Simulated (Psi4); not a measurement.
**MP3/def2-TZVPP (core potential) run of AgH (SMILES [AgH])**

What is the energy change on altering one bond length of AgH at MP3/def2-TZVPP (core potential)? 

The results are computed with Psi4 1.11.

1 further run of the same task is left out (set aside as unsound or not needed).

### 1 The molecule

AgH has 2 atoms, charge 0, and is taken as a singlet. SMILES: `[AgH]`. The bond length is the measured one.

Bond lengths: Ag1–H2 1.618 Å.

### 2 A single-point energy at MP3/def2-TZVPP (core potential)

Contents of agh.xyz:

```xyz
2
AgH
Ag     0.000000     0.000000     0.000000
H      0.000000     0.000000     1.618100
```

Contents of agh_ase.py:

```python
import numpy as np
from ase.calculators.psi4 import Psi4
from ase.io import read

atoms = read('agh.xyz')
calc = Psi4(atoms=atoms, method='mp3', basis='def2-TZVPP', memory='1600MB', num_threads=1, charge=0, multiplicity=1, label='calc', reference='rhf')
calc.psi4.set_options({'puream': True, 'e_convergence': 1e-09, 'd_convergence': 1e-08, 'scf_type': 'pk', 'num_frozen_docc': 0, 'mp_type': 'conv'})
atoms.calc = calc

print(f'energy: {atoms.get_potential_energy():.6f} eV')
```

Run with:

```
python agh_ase.py
```

calc.dat, cut to the lines that bear on the results:

```text
[...]
    !!!  WARNING: ECP capability is in beta. Please check occupations closely.  !!!
[...]
  Running in c1 symmetry.
[...]
  Nuclear repulsion =    6.213687042043137
[...]
  Multiplicity = 1
[...]
  Nalpha       = 10
  Nbeta        = 10
[...]
    Number of basis functions: 70
[...]
   @RHF iter   1:  -146.62570371968778   -3.18097e-01   3.22895e-03 ADIIS/DIIS
[...]
   @RHF iter  11:  -146.65950249972457   -5.68434e-12   9.09661e-09 DIIS
[...]
    Orbital Energies [Eh]
    ---------------------
    Doubly Occupied:
       1A     -4.347585     2A     -2.802604     3A     -2.798241
       4A     -2.798241     5A     -0.551873     6A     -0.524928
       7A     -0.524928     8A     -0.521233     9A     -0.521233
      10A     -0.327071
[...]
  @RHF Final Energy:  -146.65950249972457
   => Energetics <=
    Nuclear Repulsion Energy =              6.2136870420431372
    One-Electron Energy =                -274.3105061093347103
    Two-Electron Energy =                 121.4373165675669952
    Total Energy =                       -146.6595024997245673
[...]
 Multipole Moments:
 ------------------------------------------------------------------------------------
     Multipole            Electronic (a.u.)      Nuclear  (a.u.)        Total (a.u.)
 ------------------------------------------------------------------------------------
 L = 1.  Multiply by 2.5417464519 to convert [e a0] to [Debye]
 Dipole X            :         -0.0000001            0.0000000           -0.0000001
 Dipole Y            :         -0.0000002            0.0000000           -0.0000002
 Dipole Z            :         -4.1309338            2.4866214           -1.6443124
 Magnitude           :                                                    1.6443124
[...]
	SCS-MP2 Total Energy (a.u.)        :  -147.29641272448637
	SOS-MP2 Total Energy (a.u.)        :  -147.26812451163801
[...]
	SOS-PI-MP2 Total Energy (a.u.)     :  -147.31494158947748
[...]
	MP2 Total Energy (a.u.)            :  -147.35298915018316
[...]
	SCS-MP3 Total Energy (a.u.)        :  -147.28623583967791
[...]
	MP3 Total Energy (a.u.)            :  -147.31228161094936
[...]
```

Standard output:

```text
energy: -4008.571361 eV
```

It took 3.3 s on 1 thread of AMD EPYC 9R45 (Zen 5), shared host; peak memory 0.44 GiB.

### 3 The distorted shape at the same level

Contents of job.in:

```
memory 1600 mb

molecule m {
  0 1
  Ag     0.000000     0.000000    -0.242700
  H      0.000000     0.000000     1.618100
  symmetry c1
}

set {
  basis           def2-TZVPP
  puream          true
  e_convergence   1e-09
  d_convergence   1e-08
  scf_type        pk
  num_frozen_docc 0
  mp_type         conv
}

energy("mp3")
```

Run with:

```
psi4 -n 1 job.in job.out
```

job.out, cut to the lines that bear on the results:

```text
[...]
    !!!  WARNING: ECP capability is in beta. Please check occupations closely.  !!!
[...]
  Running in c1 symmetry.
[...]
  Nuclear repulsion =    5.403249679025150
[...]
  Multiplicity = 1
[...]
  Nalpha       = 10
  Nbeta        = 10
[...]
    Number of basis functions: 70
[...]
   @RHF iter   1:  -146.62370445920999   -3.72684e-01   2.89262e-03 ADIIS/DIIS
[...]
   @RHF iter  11:  -146.65716165907011   -8.01492e-12   6.00268e-09 DIIS
[...]
    Orbital Energies [Eh]
    ---------------------
    Doubly Occupied:
       1A     -4.346788     2A     -2.800328     3A     -2.799987
       4A     -2.799987     5A     -0.534196     6A     -0.524590
       7A     -0.524590     8A     -0.524148     9A     -0.524148
      10A     -0.320260
[...]
  @RHF Final Energy:  -146.65716165907011
   => Energetics <=
    Nuclear Repulsion Energy =              5.4032496790251496
    One-Electron Energy =                -272.7227771293497653
    Two-Electron Energy =                 120.6623657912545298
    Total Energy =                       -146.6571616590701126
[...]
 Multipole Moments:
 ------------------------------------------------------------------------------------
     Multipole            Electronic (a.u.)      Nuclear  (a.u.)        Total (a.u.)
 ------------------------------------------------------------------------------------
 L = 1.  Multiply by 2.5417464519 to convert [e a0] to [Debye]
 Dipole X            :         -0.0000001            0.0000000           -0.0000001
 Dipole Y            :         -0.0000001            0.0000000           -0.0000001
 Dipole Z            :         -4.7076718            2.8595916           -1.8480802
 Magnitude           :                                                    1.8480802
[...]
	SCS-MP2 Total Energy (a.u.)        :  -147.28467046228815
	SOS-MP2 Total Energy (a.u.)        :  -147.25738746593720
[...]
	SOS-PI-MP2 Total Energy (a.u.)     :  -147.30355868185006
[...]
	MP2 Total Energy (a.u.)            :  -147.33923645499010
[...]
	SCS-MP3 Total Energy (a.u.)        :  -147.27558837001578
[...]
	MP3 Total Energy (a.u.)            :  -147.30290808590061
[...]
```

Wall time 3.3 s (1 thread of AMD EPYC 9R45 (Zen 5), shared host); peak memory 0.43 GiB.

### 4 Results

Level: MP3/def2-TZVPP (core potential).

| quantity | value |
| --- | --- |
| first shape: total energy | -147.31228 Eh |
| first shape: HOMO energy (Hartree–Fock orbitals) | -8.90 eV |
| first shape: LUMO energy (Hartree–Fock orbitals) | 0.31 eV |
| first shape: HOMO–LUMO gap (Hartree–Fock orbitals) | 9.21 eV |
| first shape: correlation energy | -652.8 mEh |
| distorted shape: total energy | -147.30291 Eh |
| distorted shape: HOMO energy (Hartree–Fock orbitals) | -8.71 eV |
| distorted shape: LUMO energy (Hartree–Fock orbitals) | 0.12 eV |
| distorted shape: HOMO–LUMO gap (Hartree–Fock orbitals) | 8.83 eV |
| distorted shape: correlation energy | -645.7 mEh |
| energy change with the Ag1–H2 bond stretched from 1.618 to 1.861 Å | 0.255 eV |

With the Ag1–H2 bond stretched from 1.618 to 1.861 Å the energy rises by 0.26 eV (24.6 kJ/mol). The first shape isn't relaxed at this level, so the change isn't measured from a minimum.
